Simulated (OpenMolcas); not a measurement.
**Cm⁴⁺ with 6 ligands (chloride): CASSCF levels and susceptibility**

Aim: the ligand-field states of Cm⁴⁺ in this surrounding, its lowest levels with spin-orbit coupling and its magnetic susceptibility.

Program: OpenMolcas 26.06. Level of theory: state-averaged CASSCF, spin-orbit coupling by RASSI with atomic mean-field integrals. These are calculated values, not measurements, unless marked.

### 1 The system

```
Species                           : Cm⁴⁺ (curium, Z = 96, 92 electrons)
Basis                             : ANO-RCC-VTZP [9s8p6d4f2g1h], 228 functions with the ligands
Scalar Hamiltonian                : DKH2, point nucleus
Inactive shells                   : 1s 2s 2p 3s 3p 3d 4s 4p 4d 4f 5s 5p 5d 6s 6p of the metal, and all ligand shells
Active space                      : 6 electrons in 7 orbitals (5f)
Some configurations of this space : 5f⁶
Orbitals                          : optimised for the highest spin of each parity, averaged over all roots
```

The outer shells:

5f6
```
5f [↑ ][↑ ][↑ ][↑ ][↑ ][↑ ][  ]
```

Cm⁴⁺ is taken with 6 ligands (chloride) in trigonal prism coordination (D3h) at 2.78 Å, a polar angle of 49.6° against the regular 49.1°. A charge of +0.333 e stands 2.6 Å behind each ligand. Ligand basis ANO-RCC-VDZP. The distances are assumed, not relaxed.

```xyz
7

Cm    0.0000    0.0000    0.0000
Cl    2.1168    0.0000    1.8021
Cl   -1.0584    1.8332    1.8021
Cl   -1.0584   -1.8332    1.8021
Cl    2.1168    0.0000   -1.8021
Cl   -1.0584    1.8332   -1.8021
Cl   -1.0584   -1.8332   -1.8021
```

Each step is its own input file, run in one work folder so that later steps find the files of earlier ones. Labels, J, g values, rates, χT and fits are worked out afterwards by a script from the matrices that RASSI stores.

### 2 GATEWAY and SEWARD: basis and integrals

a.inp reads:

```
&GATEWAY
Coord
7

Cm 0.0 0.0 0.0
Cl 2.116793 0.000000 1.802106
Cl -1.058397 1.833197 1.802106
Cl -1.058397 -1.833197 1.802106
Cl 2.116793 0.000000 -1.802106
Cl -1.058397 1.833197 -1.802106
Cl -1.058397 -1.833197 -1.802106
Basis=Cm.ANO-RCC-VTZP,Cl.ANO-RCC-VDZP
Group=NoSym
NoMove
AngMom=0.0 0.0 0.0
AMFI
RICD
XField
6 Angstrom 0
4.096528 0.000000 3.487529 0.333333
-2.048265 3.547698 3.487529 0.333333
-2.048265 -3.547698 3.487529 0.333333
4.096528 0.000000 -3.487529 0.333333
-2.048265 3.547698 -3.487529 0.333333
-2.048265 -3.547698 -3.487529 0.333333
&SEWARD
```

On the command line:

```console
$ OMP_NUM_THREADS=1 MOLCAS_MEM=2457 MOLCAS_PROJECT=a pymolcas a.inp > a.log
```

Output:

```text
Basis set label: CM.ANO-RCC...9S8P6D4F2G1H.

      Electronic valence basis set:
      ------------------
      Associated Effective Charge  96.000000 au
      Associated Actual Charge     96.000000 au
      Nuclear Model: Point charge

      Shell  nPrim  nBasis  Cartesian Spherical Contaminant
         s      26       9        X
         p      23       8        X
         d      17       6                 X
         f      13       4                 X
         g       5       2                 X
         h       3       1                 X
                  Relativistic Douglas-Kroll-Hess integrals:
                    - DKH order of Hamiltonian: 2
                    - DKH order of Properties : 0
                  Atomic mean-field integrals
```

### 3 CASSCF: septets, 7 roots

a.inp reads:

```
&RASSCF
FileOrb=start.orb
Symmetry=1
Spin=7
nActEl=6 0 0
Inactive=97
Ras2=7
CIRoot=7 7 1
SDav=7
CIMx=300
Iter=150 100
PrWF=0.3
OrbListing=Nothing
MaxOrb=0
LevShft=1.0
>>> COPY $Project.JobIph JOB001
```

start.orb holds start orbitals that the driver prepared beforehand, or those of the step before.

Output, cut to the lines that bear on the results:

```text
[...]
      Number of active orbitals                  7
[...]
      Spin quantum number                      3.0
[...]
      Active orbitals                            7
[...]
      Number of CSFs                             7
      Number of root(s) required                 7
[...]
      Convergence after 21 iterations
[...]
      Natural orbitals and occupation numbers for root  1
      sym 1:   1.000000   0.000000   1.000000   1.000000   1.000000   1.000000   1.000000
      Natural orbitals and occupation numbers for root  2
      sym 1:   1.000000   1.000000   1.000000  -0.000000   1.000000   1.000000   1.000000
      Natural orbitals and occupation numbers for root  3
      sym 1:   1.000000   1.000000   1.000000   1.000000  -0.000000   1.000000   1.000000
::    RASSCF root number  1 Total energy: -33957.56422370
::    RASSCF root number  2 Total energy: -33957.56422370
::    RASSCF root number  3 Total energy: -33957.56312666
::    RASSCF root number  4 Total energy: -33957.56312665
::    RASSCF root number  5 Total energy: -33957.56277186
::    RASSCF root number  6 Total energy: -33957.55765501
::    RASSCF root number  7 Total energy: -33957.55758951
```

### 4 Reference wave functions, quintets, 140 roots

a.inp reads:

```
&RASSCF
FileOrb=start.orb
Symmetry=1
Spin=5
nActEl=6 0 0
Inactive=97
Ras2=7
CIRoot=140 140 1
SDav=140
CIMx=300
Iter=150 100
PrWF=0.3
OrbListing=Nothing
MaxOrb=0
CIOnly
LevShft=1.0
>>> COPY $Project.JobIph JOB002
```

Output, cut to the lines that bear on the results:

```text
[...]
      Number of active orbitals                  7
[...]
      Spin quantum number                      2.0
[...]
      Active orbitals                            7
[...]
      Number of CSFs                           140
      Number of root(s) required               140
[...]
      Natural orbitals and occupation numbers for root  1
      sym 1:   0.959690   0.799926   0.841617   0.796933   0.841617   0.799926   0.960291
      Natural orbitals and occupation numbers for root  2
      sym 1:   0.802175   0.769338   0.938728   0.918533   0.919469   0.839261   0.812496
      Natural orbitals and occupation numbers for root  3
      sym 1:   0.769337   0.802188   0.918759   0.938728   0.919245   0.839261   0.812481
::    RASSCF root number  1 Total energy: -33957.47377794
::    RASSCF root number  2 Total energy: -33957.47240699
::    RASSCF root number  3 Total energy: -33957.47240699
[...]
::    RASSCF root number 27 Total energy: -33957.45671298
::    RASSCF root number 28 Total energy: -33957.45671297
::    RASSCF root number 29 Total energy: -33957.45617507
::    RASSCF root number 30 Total energy: -33957.45460397
```

CIOnly: the orbitals of an earlier block are kept, and only the CI is solved.

### 5 Reference wave functions, triplets, 162 roots

a.inp reads:

```
&RASSCF
FileOrb=start.orb
Symmetry=1
Spin=3
nActEl=6 0 0
Inactive=97
Ras2=7
CIRoot=162 162 1
SDav=588
CIMx=300
Iter=150 100
PrWF=0.3
OrbListing=Nothing
MaxOrb=0
CIOnly
LevShft=1.0
>>> COPY $Project.JobIph JOB003
```

Output, cut to the lines that bear on the results:

```text
[...]
      Number of active orbitals                  7
[...]
      Spin quantum number                      1.0
[...]
      Active orbitals                            7
[...]
      Number of CSFs                           588
      Number of root(s) required               162
[...]
      Natural orbitals and occupation numbers for root  1
      sym 1:   0.976770   0.708462   0.922788   0.765307   0.922787   0.708462   0.995424
      Natural orbitals and occupation numbers for root  2
      sym 1:   0.977370   0.708461   0.922787   0.765307   0.922786   0.708461   0.994828
      Natural orbitals and occupation numbers for root  3
      sym 1:   0.897900   0.823090   0.887148   0.764363   0.887148   0.823090   0.917261
::    RASSCF root number  1 Total energy: -33957.39803535
::    RASSCF root number  2 Total energy: -33957.39803532
::    RASSCF root number  3 Total energy: -33957.39797480
[...]
::    RASSCF root number 27 Total energy: -33957.39373990
::    RASSCF root number 28 Total energy: -33957.39373988
::    RASSCF root number 29 Total energy: -33957.39248686
::    RASSCF root number 30 Total energy: -33957.39248686
```

CIOnly: the orbitals of an earlier block are kept, and only the CI is solved.

### 6 CASSCF: singlets, 162 roots

a.inp reads:

```
&RASSCF
FileOrb=start.orb
Symmetry=1
Spin=1
nActEl=6 0 0
Inactive=97
Ras2=7
CIRoot=162 162 1
SDav=490
CIMx=300
Iter=150 100
PrWF=0.3
OrbListing=Nothing
MaxOrb=0
CIOnly
LevShft=1.0
>>> COPY $Project.JobIph JOB004
```

Output, cut to the lines that bear on the results:

```text
[...]
      Number of active orbitals                  7
[...]
      Spin quantum number                      0.0
[...]
      Active orbitals                            7
[...]
      Number of CSFs                           490
      Number of root(s) required               162
[...]
      Natural orbitals and occupation numbers for root  1
      sym 1:   0.984162   0.752234   0.666745   1.173881   0.666730   0.752234   1.004014
      Natural orbitals and occupation numbers for root  2
      sym 1:   0.984773   0.752231   0.666744   1.173881   0.666729   0.752232   1.003411
      Natural orbitals and occupation numbers for root  3
      sym 1:   0.992481   0.879834   0.509907   1.220694   0.510004   0.879837   1.007243
::    RASSCF root number  1 Total energy: -33957.36512139
::    RASSCF root number  2 Total energy: -33957.36512137
::    RASSCF root number  3 Total energy: -33957.36512086
[...]
::    RASSCF root number 27 Total energy: -33957.35921893
::    RASSCF root number 28 Total energy: -33957.35921893
::    RASSCF root number 29 Total energy: -33957.35887441
::    RASSCF root number 30 Total energy: -33957.35887439
```

CIOnly: the orbitals of an earlier block are kept, and only the CI is solved.

### 7 State interaction with spin-orbit coupling

a.inp reads:

```
&RASSI
NrOfJobIphs=3 7 89 74
1 2 3 4 5 6 7
1 2 3 4 5 6 7 8 9 10 11 12 13 14 15 16 17 18 19 20 21 22 23 24 25 26 27
28 29 30 31 32 33 34 35 36 37 38 39 40 41 42 43 44 45 46 47 48 49 50 51
52 53 54 55 56 57 58 59 60 61 62 63 64 65 66 67 68 69 70 71 72 73 74 75
76 77 78 79 80 81 82 83 84 85 86 87 88 89
1 2 3 4 5 6 7 8 9 10 11 12 13 14 15 16 17 18 19 20 21 22 23 24 25 26 27
28 29 30 31 32 33 34 35 36 37 38 39 40 41 42 43 44 45 46 47 48 49 50 51
52 53 54 55 56 57 58 59 60 61 62 63 64 65 66 67 68 69 70 71 72 73 74
IphNames
JOB001
JOB002
JOB003
EJob
SpinOrbit
DIPRint=1.0
SOCoupling=1000.0
Subsets=2
Property=9
'ANGMOM' 1 'ANGMOM' 2 'ANGMOM' 3 'MLTPL  1' 1 'MLTPL  1' 2 'MLTPL  1' 3
'AMFI' 1 'AMFI' 2 'AMFI' 3
SOProperty=3
'ANGMOM' 1 'ANGMOM' 2 'ANGMOM' 3
```

Output, cut to the lines that bear on the results:

```text
SPIN-FREE ENERGIES:
  (Shifted by EMIN (a.u.) =     -33957.5642236970)
 SF State       Relative EMIN(au)   Rel lowest level(eV)    D:o, cm**(-1)
     1             0.0000000000        0.0000000000              0.0000
     2             0.0000000006        0.0000000176              0.0001
     3             0.0010970353        0.0298518506            240.7714
     4             0.0010970426        0.0298520511            240.7730
     5             0.0014518363        0.0395064776            318.6412
     6             0.0065686898        0.1787431561           1441.6608
     7             0.0066341866        0.1805254127           1456.0356
     8             0.0904460025        2.4611611082          19850.6031
     9             0.0918169519        2.4984665413          20151.4917
    10             0.0918169519        2.4984665413          20151.4917
[...]
Eigenvalues of complex Hamiltonian:
   -----------------------------------
  (Shifted by EMIN (a.u.) =     -33957.5642236970)
 SO State       Relative EMIN(au)   Rel lowest level(eV)    D:o, cm**(-1)
     1            -0.0691505225        0.0000000000              0.0000
     2            -0.0584483664        0.2912205034           2348.8518
     3            -0.0584483632        0.2912205898           2348.8525
     4            -0.0547693510        0.3913316139           3156.3023
     5            -0.0431397017        0.7077904919           5708.7153
     6            -0.0431397016        0.7077904944           5708.7153
     7            -0.0421525197        0.7346530838           5925.3767
     8            -0.0421525195        0.7346530889           5925.3768
     9            -0.0391236992        0.8170714883           6590.1260
    10            -0.0295442337        1.0777420229           8692.5756
    11            -0.0295231034        1.0783170079           8697.2132
[...]
```

These steps took 9.3 min in all on 1 thread of Arm Neoverse V1, shared host.

States without spin-orbit coupling:

```csv
state,degeneracy,E (cm-1),free-ion L (%)
7E,2,0,F (100)
7E,2,241,F (100)
7A2,1,319,F (100)
7A2,1,1442,F (100)
7A1,1,1456,F (100)
5A1,1,19851,D (100)
5E,2,20151,D (100)
5E,2,20218,D (100)
5E,2,21804,L (100)
5A1,1,22117,L (96)
5E,2,22164,L (96)
5E,2,22304,L (96)
5A1,1,22504,L (98)
5A2,1,22524,L (98)
5E,2,22596,L (100)
5E,2,22730,L (99)
5A1,1,22888,L (100)
5A2,1,22889,L (100)
5E,2,22889,L (99)
5A1,1,23381,G (97)
5A2,1,23415,G (97)
5E,2,23423,G (97)
5E,2,23596,G (96)
5A1,1,23714,G (96)
```

With spin-orbit coupling:

| E (cm-1) | Degeneracy | Label | 2S+1 | J | abs mJ (%) | g |
| --- | --- | --- | --- | --- | --- | --- |
| 0.0 | 1 | A1 | 7 | 0.08 | 0 (100) |  |
| 2349 | 2 | E | 7 | 1.02 | 1 (100) | 0.00 0.00 3.40 |
| 3156 | 1 | A2 | 7 | 1.07 | 0 (100) |  |
| 5709 | 2 | E | 7 | 2.02 | 2 (100) | 0.00 0.00 6.34 |
| 5925 | 2 | E | 7 | 2.06 | 1 (100) | 0.00 0.00 3.66 |
| 6590 | 1 | A1 | 7 | 2.00 | 0 (100) |  |
| 8693 | 1 | A1 | 7 | 3.03 | 3 (100) |  |
| 8697 | 1 | A2 | 7 | 3.03 | 3 (100) |  |
| 8970 | 2 | E | 7 | 3.07 | 2 (100) | 0.00 0.00 6.60 |
| 9013 | 1 | A2 | 7 | 2.97 | 0 (100) |  |
| 9043 | 2 | E | 7 | 3.03 | 1 (100) | 0.00 0.00 3.12 |
| 11012 | 1 | A1 | 7 | 3.98 | 0 (100) |  |
| 11175 | 2 | E | 7 | 4.06 | 4 (100) | 0.00 0.00 12.15 |
| 11243 | 2 | E | 7 | 3.95 | 1 (100) | 0.00 0.00 2.17 |
| 11504 | 1 | A1 | 7 | 4.08 | 3 (100) |  |
| 11513 | 1 | A2 | 7 | 4.08 | 3 (100) |  |
| 11527 | 2 | E | 7 | 4.01 | 2 (100) | 0.00 0.00 5.72 |
| 12988 | 1 | A2 | 7 | 4.99 | 0 (100) |  |
| 13070 | 2 | E | 7 | 4.97 | 1 (100) | 0.00 0.00 2.48 |
| 13144 | 2 | E | 7 | 5.14 | 5 (100) | 0.00 0.00 15.25 |
| 13328 | 2 | E | 7 | 4.95 | 2 (100) | 0.00 0.00 5.17 |
| 13594 | 1 | A1 | 7 | 4.99 | 3 (100) |  |
| 13599 | 1 | A2 | 7 | 4.99 | 3 (100) |  |
| 13633 | 2 | E | 7 | 5.09 | 4 (100) | 0.00 0.00 12.18 |

The table of states holds 24 of 108 computed; the rest, higher up, is left out. Labels of spin-orbit levels are those of the rotation subgroup (D3 for D3h). Principal g values are given for doublets only; a zero marks a field direction without first-order Zeeman splitting.

Powder χT (cm³ K/mol): 0.00 at 2 K, 0.00 at 5 K, 0.01 at 10 K, 0.01 at 20 K, 0.03 at 50 K, 0.07 at 100 K, 0.10 at 150 K, 0.13 at 200 K, 0.16 at 250 K, 0.20 at 300 K.

The orbitals of the open shell are 98 to 99 % metal; the Mulliken charge of the metal is +1.89 e.

### 8 Results

```
                                            quantity                           value
                                              method                          CASSCF
                              spin-free ground state  7E, 2-fold in its orbital part
first state of the same spin within the active space                  7E at 241 cm⁻¹
                                        lowest level                       1-fold A1
                                          next level                     2348.9 cm⁻¹
                                         χT at 300 K                  0.20 cm³ K/mol
                           effective moment at 300 K                         1.26 μB
```

What this shows: The spin-free ground state (7E) comes to 100 % from free-ion F terms and keeps the highest spin of the shell. The quintets, triplets, singlets rest on orbitals optimised for another spin in at least one step, which raises them against the optimised states. Not all states of the active space went into the spin-orbit step. High states of lower spin are left out of the spin-orbit mixing, so the order of close 5f levels may be wrong. Spin-orbit splittings of 6p shells come out too small at this level. The bonds are covalent and no ligand orbital is active, so the numbers are rough.
